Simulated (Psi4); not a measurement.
# CH4BFO (SMILES OCBF): wB97X-V/def2-SVPD

What is the energy change on altering one bond length of CH4BFO at wB97X-V/def2-SVPD? 

The results are computed with Psi4 1.11.

5 further runs of the same task are left out: 4 that didn't finish, 1 set aside as unsound or not needed.

## 1. The structure to begin with

CH4BFO: 8 atoms, total charge 0, spin state singlet. SMILES: `OCBF`. Geometry: relaxed at PBE0-D4/def2-TZVP. This is one conformer, not always the lowest.

Bond lengths: O1–C2 1.408 Å, C2–B3 1.560 Å, B3–F4 1.317 Å, O1–H5 0.959 Å, C2–H6 1.105 Å, C2–H7 1.105 Å, B3–H8 1.201 Å. Angles: O1–C2–B3 113.4°, C2–B3–F4 121.5°, O1–C2–H6 112.5°, O1–C2–H7 112.5°, B3–C2–H6 106.7°, B3–C2–H7 106.6°, C2–O1–H5 108.9°, C2–B3–H8 120.7°, F4–B3–H8 117.8°, H6–C2–H7 104.5°.

## 2. A single-point energy at wB97X-V/def2-SVPD

job.json reads:

```json
{
  "schema_name": "qcschema_input",
  "schema_version": 1,
  "molecule": {
    "schema_name": "qcschema_molecule",
    "schema_version": 2,
    "symbols": ["O", "C", "B", "F", "H", "H", "H", "H"],
    "geometry": [-2.34420526, 1.44110514, -0.31993063, 0.22279871, 0.8031336, -0.02570028, 0.69655305, -2.10137545, 0.14361919, -1.1771104, -3.73542163, 0.01360603, -2.49273773, 3.24560462, -0.41063749, 1.06410478, 1.64784118, 1.68884824, 1.40633418, 1.51140295, -1.59379501, 2.79868439, -2.92038275, 0.39835427],
    "molecular_charge": 0,
    "molecular_multiplicity": 1,
    "fix_symmetry": "c1"
  },
  "driver": "energy",
  "model": {
    "method": "wb97x-v",
    "basis": "def2-SVPD"
  },
  "keywords": {
    "puream": true,
    "e_convergence": 1e-09,
    "d_convergence": 1e-08,
    "scf_type": "pk",
    "dft_radial_points": 99,
    "dft_spherical_points": 590
  }
}
```

Command:

```console
$ psi4 --qcschema job.json -n 1 --memory 1600MB
```

stdout (excerpt; [...] marks lines left out):

```text
[...]
  Running in c1 symmetry.
[...]
  Nuclear repulsion =  111.226616753696007
[...]
  Multiplicity = 1
[...]
  Nalpha       = 16
  Nbeta        = 16
[...]
    Number of basis functions: 118
[...]
   @RKS iter   1:  -240.08244218377558   -6.17732e-01   4.86192e-03 DIIS/ADIIS
[...]
   @RKS iter  11:  -240.22333720631525   -5.81508e-11   6.92905e-09 DIIS
[...]
    Orbital Energies [Eh]
    ---------------------
    Doubly Occupied:
       1A    -24.781563     2A    -19.237868     3A    -10.325888
       4A     -6.915525     5A     -1.328028     6A     -1.152414
       7A     -0.823391     8A     -0.670409     9A     -0.648267
      10A     -0.588324    11A     -0.584117    12A     -0.561179
      13A     -0.555429    14A     -0.472662    15A     -0.418941
      16A     -0.397744
[...]
  @RKS Final Energy:  -240.22333720631525
   => Energetics <=
    Nuclear Repulsion Energy =            111.2266167536960069
    One-Electron Energy =                -549.9434994495068167
    Two-Electron Energy =                 219.4013614298667676
    DFT Exchange-Correlation Energy =     -21.0379653402792464
    Empirical Dispersion Energy =           0.0000000000000000
    VV10 Nonlocal Energy =                  0.1301493999080210
    Total Energy =                       -240.2233372063152501
[...]
 Multipole Moments:
 ------------------------------------------------------------------------------------
     Multipole            Electronic (a.u.)      Nuclear  (a.u.)        Total (a.u.)
 ------------------------------------------------------------------------------------
 L = 1.  Multiply by 2.5417464519 to convert [e a0] to [Debye]
 Dipole X            :         -1.6711405            2.3478028            0.6766623
 Dipole Y            :         -4.7142524            5.5750187            0.8607663
 Dipole Z            :          0.0185476            0.0164828            0.0350304
 Magnitude           :                                                    1.0954532
[...]
```

The result, in JSON:

```text
{
 "driver": "energy",
 "model": {
  "method": "wb97x-v",
  "basis": "def2-SVPD"
 },
 "success": true,
 "return_result": -240.22333720631525,
 "properties": {
  "calcinfo_nbasis": 118,
  "calcinfo_nmo": 118,
  "calcinfo_nalpha": 16,
  "calcinfo_nbeta": 16,
  "calcinfo_natom": 8,
  "nuclear_repulsion_energy": 111.226616753696,
  "return_energy": -240.22333720631525,
  "scf_one_electron_energy": -549.9434994495068,
  "scf_two_electron_energy": 219.40136142986677,
  "scf_vv10_energy": 0.13014939990802096,
  "scf_xc_energy": -21.037965340279246,
  "scf_dipole_moment": [0.6766623465303951, 0.8607663476170861, 0.0350303826776861],
  "scf_total_energy": -240.22333720631525,
  "scf_iterations": 11
 }
}
```

It took 4.6 min on 1 thread of AMD EPYC, shared host; peak memory 0.9 GiB.

## 3. The distorted shape, same level

input.json reads:

```json
{
  "schema_name": "qcschema_input",
  "schema_version": 1,
  "molecule": {
    "schema_name": "qcschema_molecule",
    "schema_version": 2,
    "symbols": ["O", "C", "B", "F", "H", "H", "H", "H"],
    "geometry": [-2.2996493, 0.89981199, -0.29272236, 0.26735467, 0.26184045, 0.001508, 0.74110901, -2.6426686, 0.17082746, -1.13255444, -4.27671478, 0.0408143, -2.49273773, 3.24560462, -0.41063749, 1.10866074, 1.10654803, 1.71605651, 1.45089014, 0.9701098, -1.56658674, 2.84324035, -3.4616759, 0.42556254],
    "molecular_charge": 0,
    "molecular_multiplicity": 1,
    "fix_symmetry": "c1",
    "fix_com": true,
    "fix_orientation": true
  },
  "driver": "energy",
  "model": {
    "method": "wb97x-v",
    "basis": "def2-SVPD"
  },
  "keywords": {
    "reference": "rks",
    "puream": true,
    "e_convergence": 1e-09,
    "d_convergence": 1e-08,
    "scf_type": "pk",
    "dft_radial_points": 99,
    "dft_spherical_points": 590
  }
}
```

Command:

```console
$ psi4 --qcschema input.json -n 1 --memory 1600MB
```

stdout (excerpt; [...] marks lines left out):

```text
[...]
  Running in c1 symmetry.
[...]
  Nuclear repulsion =  109.863250736563131
[...]
  Multiplicity = 1
[...]
  Nalpha       = 16
  Nbeta        = 16
[...]
    Number of basis functions: 118
[...]
   @RKS iter   1:  -240.01541359013578   -7.15842e-01   4.99512e-03 ADIIS/DIIS
[...]
   @RKS iter  12:  -240.17925295528892   -6.93490e-12   2.52644e-09 DIIS
[...]
    Orbital Energies [Eh]
    ---------------------
    Doubly Occupied:
       1A    -24.781291     2A    -19.253621     3A    -10.323238
       4A     -6.915827     5A     -1.327884     6A     -1.116840
       7A     -0.804828     8A     -0.669939     9A     -0.619305
      10A     -0.586814    11A     -0.572213    12A     -0.558425
      13A     -0.552621    14A     -0.466353    15A     -0.411654
      16A     -0.389639
[...]
  @RKS Final Energy:  -240.17925295528892
   => Energetics <=
    Nuclear Repulsion Energy =            109.8632507365631312
    One-Electron Energy =                -547.4031336697059942
    Two-Electron Energy =                 218.1874331683450805
    DFT Exchange-Correlation Energy =     -20.9567885648983854
    Empirical Dispersion Energy =           0.0000000000000000
    VV10 Nonlocal Energy =                  0.1299853744072406
    Total Energy =                       -240.1792529552889164
[...]
 Multipole Moments:
 ------------------------------------------------------------------------------------
     Multipole            Electronic (a.u.)      Nuclear  (a.u.)        Total (a.u.)
 ------------------------------------------------------------------------------------
 L = 1.  Multiply by 2.5417464519 to convert [e a0] to [Debye]
 Dipole X            :         21.0397936          -20.3704578            0.6693358
 Dipole Y            :         41.9995451          -41.0736508            0.9258942
 Dipole Z            :          0.9784144           -0.9468701            0.0315443
 Magnitude           :                                                    1.1429285
[...]
```

The result, in JSON:

```text
{
 "driver": "energy",
 "model": {
  "method": "wb97x-v",
  "basis": "def2-SVPD"
 },
 "success": true,
 "return_result": -240.17925295528892,
 "properties": {
  "calcinfo_nbasis": 118,
  "calcinfo_nmo": 118,
  "calcinfo_nalpha": 16,
  "calcinfo_nbeta": 16,
  "calcinfo_natom": 8,
  "nuclear_repulsion_energy": 109.86325073656313,
  "return_energy": -240.17925295528892,
  "scf_one_electron_energy": -547.403133669706,
  "scf_two_electron_energy": 218.18743316834508,
  "scf_vv10_energy": 0.12998537440724056,
  "scf_xc_energy": -20.956788564898385,
  "scf_dipole_moment": [0.6693357641220388, 0.9258942106895844, 0.03154433386989641],
  "scf_total_energy": -240.17925295528892,
  "scf_iterations": 12
 }
}
```

Run time: 5.1 min. Hardware: 1 thread of AMD EPYC, shared host; peak memory 0.9 GiB.

## 4. Outcome

Level: wB97X-V/def2-SVPD.

| quantity | value |
| --- | --- |
| first shape: total energy | -240.22334 Eh |
| first shape: dipole moment | 2.78 D |
| first shape: HOMO energy | -10.82 eV |
| first shape: LUMO energy | 1.73 eV |
| first shape: HOMO–LUMO gap | 12.56 eV |
| distorted shape: total energy | -240.17925 Eh |
| distorted shape: dipole moment | 2.91 D |
| distorted shape: HOMO energy | -10.60 eV |
| distorted shape: LUMO energy | 1.10 eV |
| distorted shape: HOMO–LUMO gap | 11.70 eV |
| energy change with the O1–H5 bond stretched from 0.959 to 1.247 Å | 1.200 eV |

With the O1–H5 bond stretched from 0.959 to 1.247 Å the energy rises by 1.20 eV (28 kcal/mol). The first shape isn't relaxed at this level, so the change isn't measured from a minimum.
